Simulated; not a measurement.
# Cd2TeO3: from a guess to a relaxed structure

The task: take a trial cell of Cd2TeO3 to zero force and stress.

Method: DFT PBE, scalar-relativistic, plane waves, PAW.

**1. Starting point**

Symmetry: P6/mmm, No. 191, hexagonal system. Conventional cell: a = 5.612 Å, b = 5.612 Å, c = 3.978 Å, α = 90.00°, β = 90.00°, γ = 120.00°. Around Cd (site symmetry -6m2) lie 6 O at 2.57 Å and 3 Cd at 3.24 Å and 3 Te at 3.24 Å. Te (site symmetry 6/mmm) has 6 Cd at 3.24 Å as nearest neighbours. O (site symmetry mmm) has 4 Cd at 2.57 Å as nearest neighbours.

Coordinates:

```
Cd Te O
1.0
     5.61213    0.00000    0.00000
    -2.80606    4.86024    0.00000
     0.00000    0.00000    3.97784
Cd Te O
2 1 3
Cartesian
  0.0000 3.2402 0.0000
  2.8061 1.6201 0.0000
  0.0000 0.0000 0.0000
  2.8061 0.0000 1.9889
  -1.4030 2.4301 1.9889
  1.4030 2.4301 1.9889
```

Recipe of the guess: species swapped into a database cell of NdAl2Pt3 (P6/mmm, No. 191), with Te on the Nd sites, Cd on the Al sites and O on the Pt sites. Lengths come from tabulated atomic sizes and are only a guess.

**2. A first look at the guess**

input.yaml reads:

```yaml
crystal:
  lattice:
    - [5.61212557, 0.0, 0.0]
    - [-2.80606279, 4.86024331, 0.0]
    - [0.0, 0.0, 3.97784171]
  atoms:
    - { symbol: Cd, position: [0.33333333, 0.66666667, 0.0] }
    - { symbol: Cd, position: [0.66666667, 0.33333333, 0.0] }
    - { symbol: Te, position: [0.0, 0.0, 0.0] }
    - { symbol: O, position: [0.5, 0.0, 0.5] }
    - { symbol: O, position: [0.0, 0.5, 0.5] }
    - { symbol: O, position: [0.5, 0.5, 0.5] }
basis:
  ecutwfc: 420
kpoints:
  mp_grid: { grid: [6, 6, 4] }
hamiltonian:
  xc: pbe
scf:
  occupations: { method: gaussian, width: 0.1 }
  lower_state_search: "off"
output:
  forces: true
  stress: true
  eigenvalues: true
```

Command:

```
dft run input.yaml --threads 1 --pin off --max-ram 2560MiB --backend cpu --events-out ev --progress --plain --runs-dir out
```

The program printed (excerpt; [...] marks lines left out):

```text
Warning: RAYON_NUM_THREADS=1 ignored (pool sized by the plan → 1); use --threads N
[...]
Pseudopotentials: kind: paw
Pseudopotential: Cd, paw, valence charge 20, recommended cutoff 420 eV (normal), Cd.paw
Pseudopotential: Te, paw, valence charge 16, recommended cutoff 420 eV (normal), Te.paw
Pseudopotential: O, paw, valence charge 6, recommended cutoff 420 eV (normal), O.paw
Functional definition: PBE
[...]
Crystal: 6 atoms, lattice volume = 108.501 Å³
Basis set: ecut = 420 eV, 2149 PW (Γ), exchange–correlation on 80×80×54 points (8 copies of the dense FFT grid, shifted against one another)
Bands: 45, of which v1, the nominal top of the filled ones, is band 37 counted from 1 (36 counted from 0)
Symmetry: 24 space group operations
[...]
SCF converged after 8 iterations
Free energy (F): -25181.771750 eV
[...]
E sigma→0 (E₀):  -25181.736692 eV
Entropy (-TS):   -0.070117 eV (-11.686 meV/atom)
Fermi energy:    8.086406 eV
[...]
--- Forces (eV/Å), atoms counted from 1 ---
  atom   1  Cd     0.00000000     0.00000000     0.00000000
  atom   2  Cd    -0.00000000    -0.00000000    -0.00000000
  atom   3  Te     0.00000000    -0.00000000     0.00000000
  atom   4  O      0.00000000    -0.00000000     0.00000000
  atom   5  O     -0.00000000    -0.00000000     0.00000000
  atom   6  O      0.00000000     0.00000000     0.00000000
[...]
--- Stress (GPa, compression-positive) ---
       -1.908705       0.000000      -0.000000
        0.000000      -1.908705      -0.000000
       -0.000000      -0.000000     -24.452630
  P = ⅓ Tr σ = -9.4233 GPa (-94.233 kbar)
--- Band table (eV; the first three rows and the last of 21) ---
[...]
```

Run time: 6.2 s. Hardware: 1 thread of Intel Xeon at 2.70GHz, shared host; peak memory 0.43 GiB.

From the probe: pressure -9.4 GPa, largest force 0.00 eV/Å, gap on this mesh none (metal). A guess like this is first relaxed loosely on the coarse mesh.

**3. Rough relaxation on the coarse mesh**

Changes to input.yaml since step 2:

```diff
@@ -25 +25,6 @@
   eigenvalues: true
+relax:
+  adjacent_minimum: "off"
+  f_tol: 0.04
+  max_steps: 70
+  cell: { stress_tol: 0.4 }
```

Command:

```
dft run input.yaml --threads 1 --pin off --max-ram 2560MiB --backend cpu --events-out ev --progress --plain --runs-dir out
```

The program printed:

```text
Warning: RAYON_NUM_THREADS=1 ignored (pool sized by the plan → 1); use --threads N
Engine: dft, x86_64-unknown-linux-gnu
Pseudopotentials: kind: paw
Pseudopotential: Cd, paw, valence charge 20, recommended cutoff 420 eV (normal), Cd.paw
Pseudopotential: Te, paw, valence charge 16, recommended cutoff 420 eV (normal), Te.paw
Pseudopotential: O, paw, valence charge 6, recommended cutoff 420 eV (normal), O.paw
Functional definition: PBE
  parameter kappa = 0.804
  parameter beta = 0.06672455060314922
  exchange = pbe_x(kappa = kappa, mu = beta*pi^2/3)
  correlation = pbe_c(beta = beta)
Crystal: 6 atoms, lattice volume = 108.501 Å³
Basis set: ecut = 420 eV, 2149 PW (Γ), exchange–correlation on 80×80×54 points (8 copies of the dense FFT grid, shifted against one another)
Bands: 45, of which v1, the nominal top of the filled ones, is band 37 counted from 1 (36 counted from 0)
Symmetry: 24 space group operations
Space group: P6/mmm (ITA 191), of the structure as read, at distance tolerance 4.8e-5 Å
k-points: 21 of 144
Non-local potential: Cd, projectors of the file, l = 0: 3, l = 1: 2, l = 2: 2, l = 3: 1
Non-local potential: Te, projectors of the file, l = 0: 2, l = 1: 2, l = 2: 2, l = 3: 2
Non-local potential: O, projectors of the file, l = 0: 2, l = 1: 2, l = 2: 1
PAW form: soft (Blöchl's): semilocal exchange-correlation on the pseudo side does not see the compensation charge
PAW one-centre angular grid: Cd, 590 points (default); XC on 64 Gauss nodes
PAW one-centre angular grid: Te, 590 points (default); XC on 64 Gauss nodes
PAW one-centre angular grid: O, 110 points (default); XC on 64 Gauss nodes
Initial density: superposition of atomic densities (neutral atoms: chi_scale 0, normalization atom), corrected by the library's trained network
Initial wavefunctions: pseudopotential atomic-orbital guess
Functional: x = pbe(κ = 0.804, μ = 0.2195149727645171), c = pbe(β = 0.06672455060314922)
SCF iter   1: F=—  HF=-25181.803300 eV  |F-HF|=—  |Δ(HF+E_count)|=         —  Δρ=1.92e-2  dr2=3.15e-1  ethr=1.77e-3  ⟨swp⟩=6.5  Hψ=3495  notcnv=0  defer=5
preconditioner: auto → Kerker (q_TF=auto, 2.560 Å⁻¹)  [metal: Δε(μ)=0.026 eV  Ē_g=10.761 eV  σ=0.100 eV  W_gap=0.14  n_scr=26 (ndim 8)  ℏωp=24.7 eV  f_vac=0.001  D(μ)=11.77/eV (n_scr^D=148)]
SCF iter   2: F=—  HF=-25181.774459 eV  |F-HF|=—  |Δ(HF+E_count)|=   2.88e-2  Δρ=3.51e-3  dr2=2.70e-2  ethr=4.25e-4  ⟨swp⟩=1.0  Hψ=1113  notcnv=0  defer=10
SCF iter   3: F=—  HF=-25181.772040 eV  |F-HF|=—  |Δ(HF+E_count)|=   2.42e-3  Δρ=1.61e-3  dr2=3.23e-3  ethr=3.65e-5  ⟨swp⟩=1.0  Hψ=909  notcnv=0  defer=10
SCF iter   4: F=—  HF=-25181.771685 eV  |F-HF|=—  |Δ(HF+E_count)|=   3.55e-4  Δρ=3.86e-4  dr2=3.24e-4  ethr=4.36e-6  ⟨swp⟩=2.0  Hψ=1260  notcnv=0  defer=10
SCF iter   5: F=—  HF=-25181.771702 eV  |F-HF|=—  |Δ(HF+E_count)|=   1.68e-5  Δρ=1.47e-4  dr2=3.90e-5  ethr=4.38e-7  ⟨swp⟩=2.0  Hψ=1284  notcnv=0  defer=10
SCF iter   6: F=—  HF=-25181.771750 eV  |F-HF|=—  |Δ(HF+E_count)|=   4.80e-5  Δρ=5.52e-5  dr2=7.70e-6  ethr=5.26e-8  ⟨swp⟩=2.0  Hψ=1367  notcnv=0  defer=10
SCF iter   7: F=—  HF=-25181.771750 eV  |F-HF|=—  |Δ(HF+E_count)|=   2.86e-7  Δρ=2.79e-5  dr2=6.72e-7  ethr=1.04e-8  ⟨swp⟩=2.0  Hψ=1244  notcnv=0  defer=10
SCF iter   8: F=-25181.771750 eV  HF=-25181.771750 eV  |F-HF|=4.74e-8  |Δ(HF+E_count)|=   1.30e-7  Δρ=8.11e-6  dr2=8.50e-8  ethr=1.35e-10  ⟨swp⟩=10.0  Hψ=3946  notcnv=0
SCF 1 converged in 8 iterations: F = -25181.771750 eV  dr2 = 8.50e-8
relax step   1: F+E_penalty+E_count = -25181.77175012 eV  Δ(F+E_penalty+E_count) = +0.000e0 eV  max|allowed force component| = 4.626e-18 eV/Å  Δτ_max = 0.0000 Å  P = -9.423 GPa  Ω = 108.501 Å³  (8 SCF iters, dr2 threshold 1.00e-7 eV, accepted)
Crystal: 6 atoms, lattice volume = 102.764 Å³
Basis set: ecut = 420 eV, 2029 PW (Γ), exchange–correlation on 80×80×54 points (8 copies of the dense FFT grid, shifted against one another)
Initial density: handed on by an earlier stage of this run
Initial wavefunctions: those handed on with the density
iter 1 solved again at ethr=1.47e-3 eV; its pass at ethr=3.10e-3 eV (dr2=1.09e0 eV) is discarded
SCF iter   1: F=—  HF=-25182.697429 eV  |F-HF|=—  |Δ(HF+E_count)|=         —  Δρ=2.89e-2  dr2=1.09e0  ethr=1.47e-3  ⟨swp⟩=1.3  Hψ=4223  notcnv=0
preconditioner: auto → Kerker (q_TF=auto, 2.583 Å⁻¹)  [metal: Δε(μ)=0.040 eV  Ē_g=11.166 eV  σ=0.100 eV  W_gap=0.21  n_scr=26 (ndim 8)  ℏωp=25.4 eV  f_vac=0.000  D(μ)=9.32/eV (n_scr^D=124)]
SCF iter   2: F=—  HF=-25182.622870 eV  |F-HF|=—  |Δ(HF+E_count)|=   7.46e-2  Δρ=7.23e-3  dr2=1.19e-1  ethr=1.47e-3  ⟨swp⟩=1.0  Hψ=946  notcnv=0
SCF iter   3: F=—  HF=-25182.614644 eV  |F-HF|=—  |Δ(HF+E_count)|=   8.23e-3  Δρ=3.27e-3  dr2=1.07e-2  ethr=1.60e-4  ⟨swp⟩=1.0  Hψ=945  notcnv=0
SCF iter   4: F=—  HF=-25182.613564 eV  |F-HF|=—  |Δ(HF+E_count)|=   1.08e-3  Δρ=6.84e-4  dr2=3.75e-4  ethr=1.44e-5  ⟨swp⟩=1.4  Hψ=965  notcnv=0
SCF iter   5: F=—  HF=-25182.613681 eV  |F-HF|=—  |Δ(HF+E_count)|=   1.17e-4  Δρ=4.17e-4  dr2=5.58e-5  ethr=5.07e-7  ⟨swp⟩=2.0  Hψ=1233  notcnv=0
SCF iter   6: F=—  HF=-25182.613675 eV  |F-HF|=—  |Δ(HF+E_count)|=   6.91e-6  Δρ=7.40e-5  dr2=3.19e-6  ethr=7.54e-8  ⟨swp⟩=1.0  Hψ=943  notcnv=0
SCF iter   7: F=-25182.613675 eV  HF=-25182.613675 eV  |F-HF|=1.96e-8  |Δ(HF+E_count)|=   7.34e-7  Δρ=1.10e-5  dr2=2.30e-7  ethr=8.11e-10  ⟨swp⟩=7.2  Hψ=4019  notcnv=0
SCF 2 converged in 7 iterations: F = -25182.613675 eV  dr2 = 2.30e-7
relax step   2: F+E_penalty+E_count = -25182.61367529 eV  Δ(F+E_penalty+E_count) = -8.419e-1 eV  max|allowed force component| = 1.889e-17 eV/Å  Δτ_max = 0.0000 Å  P = -7.331 GPa  Ω = 102.764 Å³  energy of the carried Pulay correction = +1.382e-2 eV  (7 SCF iters, dr2 threshold 6.00e-7 eV, accepted)
Crystal: 6 atoms, lattice volume = 98.826 Å³
Basis set: ecut = 420 eV, 1919 PW (Γ), exchange–correlation on 80×80×54 points (8 copies of the dense FFT grid, shifted against one another)
iter 1 solved again at ethr=1.36e-3 eV; its pass at ethr=3.10e-3 eV (dr2=1.01e0 eV) is discarded
SCF iter   1: F=—  HF=-25183.527724 eV  |F-HF|=—  |Δ(HF+E_count)|=         —  Δρ=2.63e-2  dr2=1.01e0  ethr=1.36e-3  ⟨swp⟩=1.6  Hψ=4212  notcnv=0
preconditioner: auto → Kerker (q_TF=auto, 2.600 Å⁻¹)  [metal: Δε(μ)=0.023 eV  Ē_g=11.431 eV  σ=0.100 eV  W_gap=0.13  n_scr=32 (ndim 8)  ℏωp=25.9 eV  f_vac=0.000  D(μ)=5.80/eV (n_scr^D=56)]
SCF iter   2: F=—  HF=-25183.451504 eV  |F-HF|=—  |Δ(HF+E_count)|=   7.62e-2  Δρ=8.94e-3  dr2=1.78e-1  ethr=1.36e-3  ⟨swp⟩=1.5  Hψ=987  notcnv=0
SCF iter   3: F=—  HF=-25183.436590 eV  |F-HF|=—  |Δ(HF+E_count)|=   1.49e-2  Δρ=2.93e-3  dr2=6.77e-3  ethr=2.41e-4  ⟨swp⟩=1.0  Hψ=945  notcnv=0
SCF iter   4: F=—  HF=-25183.435725 eV  |F-HF|=—  |Δ(HF+E_count)|=   8.65e-4  Δρ=6.38e-4  dr2=6.15e-4  ethr=9.14e-6  ⟨swp⟩=1.5  Hψ=1005  notcnv=0
SCF iter   5: F=—  HF=-25183.435699 eV  |F-HF|=—  |Δ(HF+E_count)|=   2.58e-5  Δρ=1.53e-4  dr2=2.36e-5  ethr=8.31e-7  ⟨swp⟩=1.5  Hψ=970  notcnv=0
SCF iter   6: F=—  HF=-25183.435758 eV  |F-HF|=—  |Δ(HF+E_count)|=   5.86e-5  Δρ=6.59e-5  dr2=6.20e-6  ethr=3.19e-8  ⟨swp⟩=2.0  Hψ=1359  notcnv=0
SCF iter   7: F=-25183.435757 eV  HF=-25183.435758 eV  |F-HF|=8.75e-8  |Δ(HF+E_count)|=   5.69e-7  Δρ=1.19e-5  dr2=2.52e-7  ethr=8.11e-10  ⟨swp⟩=6.0  Hψ=4050  notcnv=0
SCF 3 converged in 7 iterations: F = -25183.435757 eV  dr2 = 2.52e-7
relax step   3: F+E_penalty+E_count = -25183.43575743 eV  Δ(F+E_penalty+E_count) = -8.221e-1 eV  max|allowed force component| = 1.850e-17 eV/Å  Δτ_max = 0.0000 Å  P = -5.477 GPa  Ω = 98.826 Å³  energy of the carried Pulay correction = +2.374e-2 eV  (7 SCF iters, dr2 threshold 6.00e-7 eV, accepted)
[... 12 lines left out ...]
relax step   4: F+E_penalty+E_count = -25184.16636473 eV  Δ(F+E_penalty+E_count) = -7.306e-1 eV  max|allowed force component| = 3.050e-17 eV/Å  Δτ_max = 0.0000 Å  P = -2.843 GPa  Ω = 95.199 Å³  energy of the carried Pulay correction = +3.322e-2 eV  (7 SCF iters, dr2 threshold 6.00e-7 eV, accepted)
[... 12 lines left out ...]
relax step   5: F+E_penalty+E_count = -25184.63430520 eV  Δ(F+E_penalty+E_count) = -4.679e-1 eV  max|allowed force component| = 9.792e-17 eV/Å  Δτ_max = 0.0000 Å  P = +1.197 GPa  Ω = 91.835 Å³  energy of the carried Pulay correction = +4.231e-2 eV  (7 SCF iters, dr2 threshold 6.00e-7 eV, accepted)
[... 12 lines left out ...]
relax step   6: F+E_penalty+E_count = -25184.71036239 eV  Δ(F+E_penalty+E_count) = -7.606e-2 eV  max|allowed force component| = 4.510e-17 eV/Å  Δτ_max = 0.0000 Å  P = -2.042 GPa  Ω = 96.597 Å³  energy of the carried Pulay correction = +2.939e-2 eV  (7 SCF iters, dr2 threshold 6.00e-7 eV, accepted)
[... 13 lines left out ...]
relax step   7: F+E_penalty+E_count = -25184.15326558 eV  Δ(F+E_penalty+E_count) = +5.571e-1 eV  max|allowed force component| = 8.558e-17 eV/Å  Δτ_max = 0.0000 Å  P = +17.278 GPa  Ω = 83.463 Å³  energy of the carried Pulay correction = +6.639e-2 eV  (8 SCF iters, dr2 threshold 6.00e-7 eV, rejected (line search))
[... 14 lines left out ...]
relax step   8: F+E_penalty+E_count = -25184.75359651 eV  Δ(F+E_penalty+E_count) = -4.323e-2 eV  max|allowed force component| = 6.245e-17 eV/Å  Δτ_max = 0.0000 Å  P = -0.089 GPa  Ω = 94.080 Å³  energy of the carried Pulay correction = +3.612e-2 eV  (9 SCF iters, accepted)
Basis set: ecut = 420 eV, 1811 PW (Γ), exchange–correlation on 80×80×48 points (8 copies of the dense FFT grid, shifted against one another)
Initial wavefunctions: pseudopotential atomic-orbital guess (no wavefunctions were taken with the density)
iter 1 solved again at ethr=2.34e-7 eV; its pass at ethr=3.10e-3 eV (dr2=1.73e-4 eV) is discarded
SCF iter   1: F=—  HF=-25184.766225 eV  |F-HF|=—  |Δ(HF+E_count)|=         —  Δρ=6.84e-4  dr2=5.34e-5  ethr=2.34e-7  ⟨swp⟩=3.3  Hψ=5892  notcnv=0
preconditioner: auto → Kerker (q_TF=auto, 2.621 Å⁻¹)  [metal: Δε(μ)=0.060 eV  Ē_g=11.856 eV  σ=0.100 eV  W_gap=0.31  n_scr=32 (ndim 8)  ℏωp=26.5 eV  f_vac=0.000  D(μ)=6.06/eV (n_scr^D=68)]
SCF iter   2: F=—  HF=-25184.766652 eV  |F-HF|=—  |Δ(HF+E_count)|=   4.27e-4  Δρ=3.50e-4  dr2=1.19e-5  ethr=7.22e-8  ⟨swp⟩=2.3  Hψ=1242  notcnv=0
SCF iter   3: F=—  HF=-25184.766791 eV  |F-HF|=—  |Δ(HF+E_count)|=   1.39e-4  Δρ=3.76e-5  dr2=3.07e-7  ethr=1.60e-8  ⟨swp⟩=2.0  Hψ=1450  notcnv=0
SCF iter   4: F=—  HF=-25184.766805 eV  |F-HF|=—  |Δ(HF+E_count)|=   1.38e-5  Δρ=5.39e-6  dr2=2.43e-8  ethr=4.15e-10  ⟨swp⟩=2.0  Hψ=1449  notcnv=0
iter 5 did not close the SCF: its close was put off for the readings that it lacked (scf_convergence_deferred on its scf_iter line)
SCF iter   5: F=-25184.766805 eV  HF=-25184.766805 eV  |F-HF|=4.55e-10  |Δ(HF+E_count)|=   3.65e-9  Δρ=1.89e-6  dr2=3.34e-9  ethr=3.28e-11  ⟨swp⟩=2.1  Hψ=1319  notcnv=0
SCF iter   6: F=-25184.766805 eV  HF=-25184.766805 eV  |F-HF|=2.18e-11  |Δ(HF+E_count)|=  6.55e-11  Δρ=4.99e-7  dr2=3.34e-10  ethr=4.51e-12  ⟨swp⟩=3.4  Hψ=3603  notcnv=0
SCF 9 converged in 6 iterations: F = -25184.766805 eV  dr2 = 3.34e-10
relax step   9: F+E_penalty+E_count = -25184.76680482 eV  Δ(F+E_penalty+E_count) = -1.321e-2 eV  max|allowed force component| = 3.855e-17 eV/Å  Δτ_max = 0.0000 Å  P = +0.063 GPa  Ω = 94.080 Å³  stress off target by 3.36e-1 GPa  SCF on the basis re-selected at this cell (its energy is not comparable with the rows above)  (6 SCF iters)
basis re-selected at this cell: Δ(F+E_penalty+E_count) = -1.321e-2 eV, ΔP = +0.152 GPa vs the last step (what re-selecting the basis moved, of the pressure what is left beyond the Pulay correction that the steps carried, after the strain that the cell walked since its last selection, with what the two solves' SCF thresholds leave and, on support functions, any second-order correction that the steps lacked; it is no measure of the basis error at this ecutwfc). The dense FFT grid was sized anew with the basis: this SCF ran on 40×40×24 points, the steps before it on 40×40×27, so part of this shift can come from that change (see relax.cell in the input reference). This SCF's stress stands 3.36e-1 GPa from its target on what of the cell is left free (relax.cell.stress_tol is 4.00e-1 GPa) and its largest allowed force component is 3.85e-17 eV/Å (relax.f_tol is 4.00e-2 eV/Å): within both
SCF converged after 6 iterations
Free energy (F): -25184.766805 eV
Harris-Foulkes:  -25184.766805 eV  (|F-HF|=2.18e-11)
Internal energy: -25184.736295 eV  (E = F + TS)
E sigma→0 (E₀):  -25184.751550 eV
Entropy (-TS):   -0.030510 eV (-5.085 meV/atom)
Fermi energy:    10.159435 eV
--- Per-component energies (eV) ---
  E_band       = -1054.723112
  E_kinetic    = 1704.942980
  E_local      = -8500.096447  (includes V_loc(G=0)·N_el)
  E_nonlocal   = -94.790913
  E_hartree    = 4113.353246
  E_xc         = -694.602972
  E_vxc        = -823.840012  (∫ρ·V_xc dr)
  E_paw        = -13302.818209  (= ΣΔE_a)
  E_vpaw       = -1567.653384  (= ΣTr[D̂ρ^β])
  E_aug_tail   = 0.006865  (compensation charges beyond the density's cutoff)
  E_ewald      = -8410.730845
  E_smearing   = -0.030510  (= −TS)
  E_closure    = 0.000000  (closes the sum)
  Σ components = -25184.766805   (vs F -25184.766805, Δ=0.00e0)
--- Forces (eV/Å), atoms counted from 1 ---
  atom   1  Cd     0.00000000     0.00000000     0.00000000
  atom   2  Cd    -0.00000000    -0.00000000    -0.00000000
  atom   3  Te     0.00000000     0.00000000     0.00000000
  atom   4  O      0.00000000     0.00000000     0.00000000
  atom   5  O     -0.00000000    -0.00000000     0.00000000
  atom   6  O      0.00000000    -0.00000000     0.00000000
  max |Σ_I F_I| component: 6.94e-18 eV/Å
--- Stress (GPa, compression-positive) ---
        0.263097      -0.000000       0.000000
       -0.000000       0.263097      -0.000000
        0.000000      -0.000000      -0.336424
  P = ⅓ Tr σ = 0.0633 GPa (0.633 kbar)
--- Band table (eV; the first three rows and the last of 21) ---
  k-point 0: bands = ["-90.3359", "-90.3356", "-51.4455", "-51.4455", "-51.4415", "-51.4415", "-51.3745", "-51.3737", "-27.1394", "-27.1394", "-27.0942", "-27.0552", "-27.0552", "-7.0566", "-6.2660", "-6.2660", "-1.3544", "2.4477", "3.1863", "3.2411", "3.2411", "3.3647", "3.3647", "3.7811", "3.7811", "3.9091", "3.9091", "5.9665", "6.3057", "6.3057", "8.5188", "9.1774", "9.1774", "9.3669", "10.0478", "10.0478", "10.7414", "10.7414", "11.8896", "14.0631", "15.5720", "15.5720", "17.8649", "19.9812", "22.2735"]
  k-point 1: bands = ["-90.3353", "-90.3350", "-51.4445", "-51.4445", "-51.4405", "-51.4405", "-51.3862", "-51.3854", "-27.1385", "-27.1385", "-27.0667", "-27.0667", "-27.0519", "-6.7759", "-6.2054", "-6.2054", "-0.6484", "3.1820", "3.1820", "3.2264", "3.2443", "3.2443", "3.4382", "3.4382", "3.5048", "4.0711", "4.0711", "6.0490", "6.7105", "7.2527", "7.2527", "8.7178", "8.7178", "9.5070", "9.5710", "9.7058", "9.7058", "10.4736", "10.4736", "14.2473", "16.1363", "17.2159", "17.2159", "20.1056", "20.1056"]
  k-point 2: bands = ["-90.3347", "-90.3344", "-51.4435", "-51.4435", "-51.4395", "-51.4395", "-51.3979", "-51.3970", "-27.1375", "-27.1375", "-27.0781", "-27.0781", "-27.0094", "-6.4681", "-6.1442", "-6.1442", "0.3794", "2.7886", "2.7886", "3.1708", "3.1708", "3.6267", "3.6267", "3.7976", "4.2059", "4.2059", "4.2234", "5.9858", "6.0962", "6.1883", "7.7022", "7.7022", "8.5130", "8.5130", "9.6374", "9.6374", "9.6551", "10.2675", "10.2675", "14.2929", "17.4696", "17.8785", "18.5467", "18.5467", "19.0863"]
  k-point 20: bands = ["-90.3346", "-90.3346", "-51.4438", "-51.4415", "-51.4415", "-51.4393", "-51.3975", "-51.3975", "-27.1375", "-27.1375", "-27.0781", "-27.0781", "-27.0094", "-6.3061", "-6.3061", "-6.1518", "0.5336", "2.9194", "3.0964", "3.2334", "3.2334", "3.2734", "3.2734", "3.8607", "4.0241", "4.0326", "4.0326", "5.8223", "6.1860", "6.1860", "7.7957", "8.1583", "8.1583", "9.0651", "9.0651", "9.3652", "10.2619", "10.5307", "10.5307", "15.8001", "15.8001", "17.2687", "17.2687", "18.7396", "20.2727"]
--- Relaxed structure (8 steps of the walk, 7 accepted, 1 SCFs on fresh bases) ---
  F+E_penalty+E_count = -25184.76680482 eV   max|allowed force component| = 3.855e-17 eV/Å   (the final SCF, on the basis selected at the relaxed cell)
  cell:  # Å, volume = 94.0803 Å³
    - [5.931036529646356, 3.0507919545164944e-9, -1.7323607069883595e-17]
    - [-2.9655182674652414, 5.1364283039218455, 8.66180354265884e-18]
    - [-1.227887115690918e-17, -1.392074399500024e-33, 3.088210054983172]
  atoms:
    - { symbol: Cd, position: [0.33333333333333326, 0.6666666666666666, -4.0241060467303545e-34] }
    - { symbol: Cd, position: [0.6666666666666666, 0.3333333333333333, 0.0] }
    - { symbol: Te, position: [-8.651582646293779e-36, -3.30218368806635e-36, 8.51070499325673e-37] }
    - { symbol: O, position: [0.5, -6.148215958367826e-28, 0.5] }
    - { symbol: O, position: [1.0351370364932478e-18, 0.5000000000000001, 0.5] }
    - { symbol: O, position: [0.49999999999999994, 0.5, 0.5] }
```

It took 73 s on 1 thread of Intel Xeon at 2.70GHz, shared host; peak memory 0.45 GiB.

Relaxation path:

```
step  E - E(step 1) (eV/cell)  largest force component (eV/Å)  pressure (GPa)  volume (Å³)
   1                   0.0000                          0.0000           -9.42       108.50
   2                  -0.8419                          0.0000           -7.33       102.76
   3                  -1.6640                          0.0000           -5.48        98.83
   4                  -2.3946                          0.0000           -2.84        95.20
   5                  -2.8626                          0.0000            1.20        91.83
   6                  -2.9386                          0.0000           -2.04        96.60
   7                  -2.3815                          0.0000           17.28        83.46
   8                  -2.9818                          0.0000           -0.09        94.08
   9                  -2.9951                          0.0000            0.06        94.08
```

Step 1 is the start. Step 9 repeats the geometry before it on a plane-wave basis chosen anew for that cell, so its energy need not be comparable with the rows above. Step 7 was tried and not accepted.

|  | before | after | change |
| --- | --- | --- | --- |
| a (Å) | 5.612 | 5.931 | +5.7 % |
| b (Å) | 5.612 | 5.931 | +5.7 % |
| c (Å) | 3.978 | 3.088 | -22.4 % |
| volume (Å³/atom) | 18.08 | 15.68 | -13.3 % |
| shortest distance (Å) | 2.565 | 2.306 | -10.1 % |
| space group (0.01 Å) | P6/mmm | P6/mmm | same |

The run keeps the 24 symmetry operations of the start, so it could not have lowered the symmetry.

(Continued in part 2 of 3.)
